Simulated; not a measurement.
# SnNH₅ (built from SMILES [NH2][SnH3]): a barrier at many levels of theory

Aim: the barrier and energy of one elementary step (Sn1–H4 formed, N2–H3 formed, H3–H4 broken) from LDA up to coupled cluster, on fixed structures, to see where each rung fails.

Program: an electronic-structure code, Gaussian basis. Level of theory: single points in def2-TZVPP on PBE0-D4/def2-TZVP structures. These are calculated values, not measurements.

Levels: SPW92, PBE-D4, BLYP-D4, r2SCAN-D4, B97M-V, PBE0-D4, B3LYP-D4, r2SCAN0-D4, BHLYP-D4, CAM-B3LYP-D4, wB97X-V, wB97M-V, B2PLYP, PBE-QIDH, RPA on PBE, Hartree-Fock, MP2, CCSD, CCSD(T). The reference is CCSD(T) at the basis limit, from triple and quadruple zeta. Zero-point energies come from PBE0-D4 vibrations.

Correlated methods freeze the cores. Filled d shells of the heavier atoms are correlated. Core potentials replace the inner electrons past krypton, and spin-orbit coupling is left out. B3LYP uses VWN-RPA correlation. B2PLYP carries no dispersion term here.

43 further runs of the same task are left out: 1 that didn't finish, 42 set aside as unsound or not needed.

### 1 Start, saddle and end, as given

Charge 0, multiplicity 1. The folders r, ts and p hold the start, the saddle and the end; their coordinates stand in the first inputs.

| pair | r (Å) | ts (Å) | p (Å) |
| --- | --- | --- | --- |
| Sn1–H4 | 3.118 | 2.081 | 1.780 |
| N2–H3 | 3.797 | 1.476 | 1.013 |
| H3–H4 | 0.749 | 0.945 | 2.819 |

### 2 SPW92/def2-TZVPP

r/in.yaml

```yaml
crystal:
  periodic: [false, false, false]
  atoms:
    - {symbol: Sn, position_ang: [-0.114665, -0.620663, 1.187595]}
    - {symbol: N, position_ang: [0.943300, -1.029664, -0.473562]}
    - {symbol: H, position_ang: [-1.657394, 1.701487, -0.029281]}
    - {symbol: H, position_ang: [-2.249698, 1.249042, -0.104096]}
    - {symbol: H, position_ang: [0.631579, 0.990640, 1.323701]}
    - {symbol: H, position_ang: [0.855058, -1.892009, -0.987354]}
    - {symbol: H, position_ang: [1.591818, -0.398834, -0.917004]}
basis:
  gaussian: {orbitals: def2-TZVPP}
hamiltonian: {xc: lda}
```

ts/in.yaml

```yaml
crystal:
  periodic: [false, false, false]
  atoms:
    - {symbol: Sn, position_ang: [-0.363723, -0.348362, 1.407470]}
    - {symbol: N, position_ang: [0.363077, -0.496949, -0.656424]}
    - {symbol: H, position_ang: [-0.770693, 0.428198, -0.467216]}
    - {symbol: H, position_ang: [-1.423667, 0.846327, 0.072693]}
    - {symbol: H, position_ang: [0.679657, 1.064566, 1.645893]}
    - {symbol: H, position_ang: [0.241613, -1.379105, -1.134244]}
    - {symbol: H, position_ang: [1.273735, -0.114674, -0.868171]}
basis:
  gaussian: {orbitals: def2-TZVPP}
hamiltonian: {xc: lda}
```

p/in.yaml

```yaml
crystal:
  periodic: [false, false, false]
  atoms:
    - {symbol: Sn, position_ang: [-0.348535, -0.187348, 1.564289]}
    - {symbol: N, position_ang: [0.346766, -0.414259, -0.715094]}
    - {symbol: H, position_ang: [0.140104, 0.462236, -1.178087]}
    - {symbol: H, position_ang: [-1.820555, 0.510893, 0.847489]}
    - {symbol: H, position_ang: [0.492570, 1.378222, 1.466210]}
    - {symbol: H, position_ang: [-0.150979, -1.156305, -1.192050]}
    - {symbol: H, position_ang: [1.340630, -0.593439, -0.792757]}
basis:
  gaussian: {orbitals: def2-TZVPP}
hamiltonian: {xc: lda}
```

Each run has its own folder and the same command.

The run is started by

```bash
> dft run in.yaml --threads 2 --pin off --events-out ev --progress --plain --max-ram 4352MiB
```

Further steps of the session: PBE-D4/def2-TZVPP; BLYP-D4/def2-TZVPP; r2SCAN-D4/def2-TZVPP; B97M-V/def2-TZVPP; PBE0-D4/def2-TZVPP; B3LYP-D4/def2-TZVPP; r2SCAN0-D4/def2-TZVPP; BHLYP-D4/def2-TZVPP; CAM-B3LYP-D4/def2-TZVPP; wB97X-V/def2-TZVPP; wB97M-V/def2-TZVPP; B2PLYP/def2-TZVPP; PBE-QIDH/def2-TZVPP; RPA on PBE/def2-TZVPP; CCSD(T)/def2-TZVPP; MP2/def2-QZVPP; SPW92/def2-SVP; PBE-D4/def2-SVP; PBE0-D4/def2-SVP; wB97M-V/def2-SVP; CCSD(T)/def2-SVP; Vibrations of the start structure; Vibrations of the end structure.

**Question.** What will these runs give? Wanted: barrier, CCSD(T)/CBS; reverse barrier, CCSD(T)/CBS; step energy, CCSD(T)/CBS; barrier with zero-point energy; step energy with zero-point energy; imaginary mode at the saddle; largest T1 diagnostic.

The runs gave:

| quantity | value |
| --- | --- |
| barrier, CCSD(T)/CBS | 23.7 kcal/mol |
| reverse barrier, CCSD(T)/CBS | 34.8 kcal/mol |
| step energy, CCSD(T)/CBS | -11.1 kcal/mol |
| barrier with zero-point energy | 24.7 kcal/mol |
| step energy with zero-point energy | -6.5 kcal/mol |
| imaginary mode at the saddle | 1254i cm⁻¹ |
| largest T1 diagnostic | 0.017 |

In words: Among the functionals B2PLYP lands nearest to CCSD(T)/CBS (+0.1 kcal/mol) and SPW92 farthest (-12.4 kcal/mol). Mean unsigned error by rung: LDA 12.4, GGA 3.3, meta-GGA 3.3, hybrid 2.2, range-separated hybrid 0.8, double hybrid 1.1 kcal/mol. PBE-D4 gives a barrier 5.3 kcal/mol too low, outside chemical accuracy (1 kcal/mol). Every functional without exact exchange puts the forward barrier too low. Hartree-Fock, with no correlation, is off by +8.0 kcal/mol. Zero-point motion raises the barrier by 0.9 kcal/mol.

Run times: 113 of the runs behind this (inputs of 2 to 7 atoms) took 0.1 s to 1.9 min of wall time each (median 2.3 s), on 2 threads of Intel Xeon Platinum 8259CL. Of these: CCSD(T)/def2-QZVPP (2 atoms), 0.3 s; BHLYP-D4/def2-TZVPP (5 runs, 2 to 7 atoms), 0.15 to 3 s each; B3LYP-D4/def2-TZVPP (5 runs, 2 to 7 atoms), 0.15 to 3.1 s each; wB97M-V/def2-SVP (3 runs, 7 atoms), 3.6 to 4.3 s each; wB97X-V/def2-TZVPP (5 runs, 2 to 7 atoms), 0.25 to 7 s each; PBE0-D4/def2-TZVP (2 runs, 7 atoms), 55 s to 1.9 min each. Each time covers all that its run computed. The hosts were shared, so the times are rough. The program was a development build.
